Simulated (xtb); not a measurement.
# C4H8Ge (SMILES CC#C[CH2][GeH3]): GFN1-xTB

Aim: the vertical ionisation energy of C4H8Ge at GFN1-xTB, from 2 runs. 

The results are computed with xtb 6.7.1.

12 further runs of the same task are left out: 12 set aside as unsound or not needed.

### Step 1. Starting point

C4H8Ge: 13 atoms, total charge 0, spin state singlet. As SMILES, `CC#C[CH2][GeH3]`. Geometry: a GFN2-xTB relaxation, a rough one for these elements and not checked as a minimum.

Bond lengths: C1–C2 1.448 Å, C2–C3 1.199 Å, C3–C4 1.445 Å, C4–Ge5 1.981 Å, C1–H6 1.090 Å, C1–H7 1.090 Å, C1–H8 1.090 Å, C4–H9 1.094 Å, C4–H10 1.094 Å, Ge5–H11 1.494 Å, Ge5–H12 1.494 Å, Ge5–H13 1.499 Å. Some angles: C1–C2–C3 178.8°, C2–C3–C4 179.1°, C3–C4–Ge5 111.9°, C2–C1–H6 110.0°, C2–C1–H7 110.2°, C2–C1–H8 110.1°, C3–C4–H9 109.5°, C3–C4–H10 109.5°, Ge5–C4–H9 109.0°, Ge5–C4–H10 109.1°.

### Step 2. Energy and forces at GFN1-xTB

Contents of geom.xyz:

```xyz
13

C     -2.71996000     0.57422000     0.50854000
C     -1.27631000     0.52921000     0.40450000
C     -0.07952000     0.51192000     0.33177000
C      1.36191000     0.47047000     0.23426000
Ge     1.98846000    -1.09421000    -0.80753000
H     -3.05848000    -0.10729000     1.28909000
H     -3.04813000     1.58407000     0.75546000
H     -3.17227000     0.27805000    -0.43791000
H      1.72173000     1.38560000    -0.24486000
H      1.79429000     0.42906000     1.23826000
H      1.45790000    -1.07139000    -2.20438000
H      1.54520000    -2.37774000    -0.18419000
H      3.48518000    -1.11198000    -0.88302000
```

Started as:

```bash
$ xtb geom.xyz --grad -c 0 --json --gfn 1 --parallel 1 | tee run.log
```

Output:

```text
* xtb version 6.7.1
[...]
          :  # basis functions                  42          :
[...]
          :  # electrons                        28          :
[...]
          :  Hamiltonian                  GFN1-xTB          :
[...]
          :  net charge                          0          :
          :  unpaired electrons                  0          :
[...]
   *** convergence criteria satisfied after 12 iterations ***
[...]
         ::                     SUMMARY                     ::
         :::::::::::::::::::::::::::::::::::::::::::::::::::::
         :: total energy             -14.363048438873 Eh    ::
         :: gradient norm              0.013692340502 Eh/a0 ::
         :: HOMO-LUMO gap              5.052628585777 eV    ::
         ::.................................................::
         :: SCC energy               -14.623646994743 Eh    ::
         :: -> electrostatic           0.019605562687 Eh    ::
         :: repulsion energy           0.264679485047 Eh    ::
         :: dispersion energy         -0.004080929177 Eh    ::
         :: halogen bond corr.         0.000000000000 Eh    ::
         :: add. restraining           0.000000000000 Eh    ::
         :: total charge               0.000000000000 e     ::
         :::::::::::::::::::::::::::::::::::::::::::::::::::::
[...]
        14        2.0000           -0.4241687             -11.5422 (HOMO)
        15                         -0.2384880              -6.4896 (LUMO)
[...]
     #   Z sym  total        # sym  WBO       # sym  WBO       # sym  WBO
 ---------------------------------------------------------------------------
     1   6 C    3.997 --     2 C    1.059     8 H    0.968     7 H    0.968
                             6 H    0.968
     2   6 C    3.984 --     3 C    2.748     1 C    1.059
     3   6 C    3.985 --     2 C    2.748     4 C    1.047
     4   6 C    3.984 --     3 C    1.047     5 Ge   0.977     9 H    0.921
                            10 H    0.921
     5  32 Ge   3.980 --     4 C    0.977    12 H    0.920    11 H    0.919
                            13 H    0.917
     6   1 H    1.005 --     1 C    0.968
     7   1 H    1.004 --     1 C    0.968
     8   1 H    1.005 --     1 C    0.968
     9   1 H    1.003 --     4 C    0.921
    10   1 H    1.003 --     4 C    0.921
[...]
          | TOTAL ENERGY              -14.363048438873 Eh   |
          | GRADIENT NORM               0.013692340502 Eh/α |
          | HOMO-LUMO GAP               5.052628585777 eV   |
           -------------------------------------------------
[...]
```

Standard error:

```text
normal termination of xtb
```

It took 0.096 s on 1 thread of Intel Xeon Platinum 8259CL at 2.50GHz (Skylake/Cascade Lake), shared host.

### Step 3. The doublet cation, same level

Contents of in.coord:

```
$coord angs
    -2.7199600     0.5742200     0.5085400  C
    -1.2763100     0.5292100     0.4045000  C
    -0.0795200     0.5119200     0.3317700  C
     1.3619100     0.4704700     0.2342600  C
     1.9884600    -1.0942100    -0.8075300  Ge
    -3.0584800    -0.1072900     1.2890900  H
    -3.0481300     1.5840700     0.7554600  H
    -3.1722700     0.2780500    -0.4379100  H
     1.7217300     1.3856000    -0.2448600  H
     1.7942900     0.4290600     1.2382600  H
     1.4579000    -1.0713900    -2.2043800  H
     1.5452000    -2.3777400    -0.1841900  H
     3.4851800    -1.1119800    -0.8830200  H
$end
```

Started as:

```bash
$ xtb in.coord -c 1 -u 1 --grad --json --gfn1 -P 1 > run.log
```

Output, shortened:

```text
* xtb version 6.7.1
[...]
[WARNING] Please study the warnings concerning your input carefully
-1- prog_main_parseArguments: The use of '--gfn1' is discouraged, please use '--gfn 1' next time
########################################################################
[...]
          :  # basis functions                  42          :
[...]
          :  # electrons                        27          :
[...]
          :  Hamiltonian                  GFN1-xTB          :
[...]
          :  net charge                          1          :
          :  unpaired electrons                  1          :
[...]
   *** convergence criteria satisfied after 12 iterations ***
[...]
         ::                     SUMMARY                     ::
         :::::::::::::::::::::::::::::::::::::::::::::::::::::
         :: total energy             -13.838900155735 Eh    ::
         :: gradient norm              0.117213718204 Eh/a0 ::
         :: HOMO-LUMO gap              5.266537779361 eV    ::
         ::.................................................::
         :: SCC energy               -14.099498711605 Eh    ::
         :: -> electrostatic           0.116131421923 Eh    ::
         :: repulsion energy           0.264679485047 Eh    ::
         :: dispersion energy         -0.004080929177 Eh    ::
         :: halogen bond corr.         0.000000000000 Eh    ::
         :: add. restraining           0.000000000000 Eh    ::
         :: total charge               1.000000000000 e     ::
         :::::::::::::::::::::::::::::::::::::::::::::::::::::
[...]
        14        1.0000           -0.6227797             -16.9467 (HOMO)
        15                         -0.4292380             -11.6802 (LUMO)
[...]
          | TOTAL ENERGY              -13.838900155735 Eh   |
          | GRADIENT NORM               0.117213718204 Eh/α |
          | HOMO-LUMO GAP               5.266537779361 eV   |
           -------------------------------------------------
[...]
```

Standard error:

```text
normal termination of xtb
```

Wall time 0.092 s (1 thread of Intel Xeon Platinum 8259CL at 2.50GHz (Skylake/Cascade Lake), shared host).

### Step 4. Results

Level: GFN1-xTB.

| quantity | value |
| --- | --- |
| singlet C4H8Ge: total energy | -14.36305 Eh |
| singlet C4H8Ge: dipole moment | 1.35 D |
| singlet C4H8Ge: HOMO energy | -11.54 eV |
| singlet C4H8Ge: LUMO energy | -6.49 eV |
| singlet C4H8Ge: HOMO–LUMO gap | 5.05 eV |
| singlet C4H8Ge: dispersion energy | -10.71 kJ/mol |
| singlet C4H8Ge: largest force on an atom | 0.482 eV/Å |
| doublet cation: total energy | -13.83890 Eh |
| doublet cation: HOMO energy (partly filled) | -16.95 eV |
| doublet cation: LUMO energy | -11.68 eV |
| doublet cation: dispersion energy | -10.71 kJ/mol |
| doublet cation: largest force on an atom | 4.021 eV/Å |
| vertical ionisation energy (to the doublet cation) | 14.263 eV |

What this shows: Removing an electron at fixed nuclei costs 14.26 eV (329 kcal/mol). The largest force (singlet C4H8Ge) is 0.48 eV/Å: the shape isn't a stationary point for this species at this level. No empirical shift is applied, and without it xTB methods put this difference several eV too high. Mulliken charges (singlet C4H8Ge) run from -0.08 on C4 to +0.10 on Ge5.
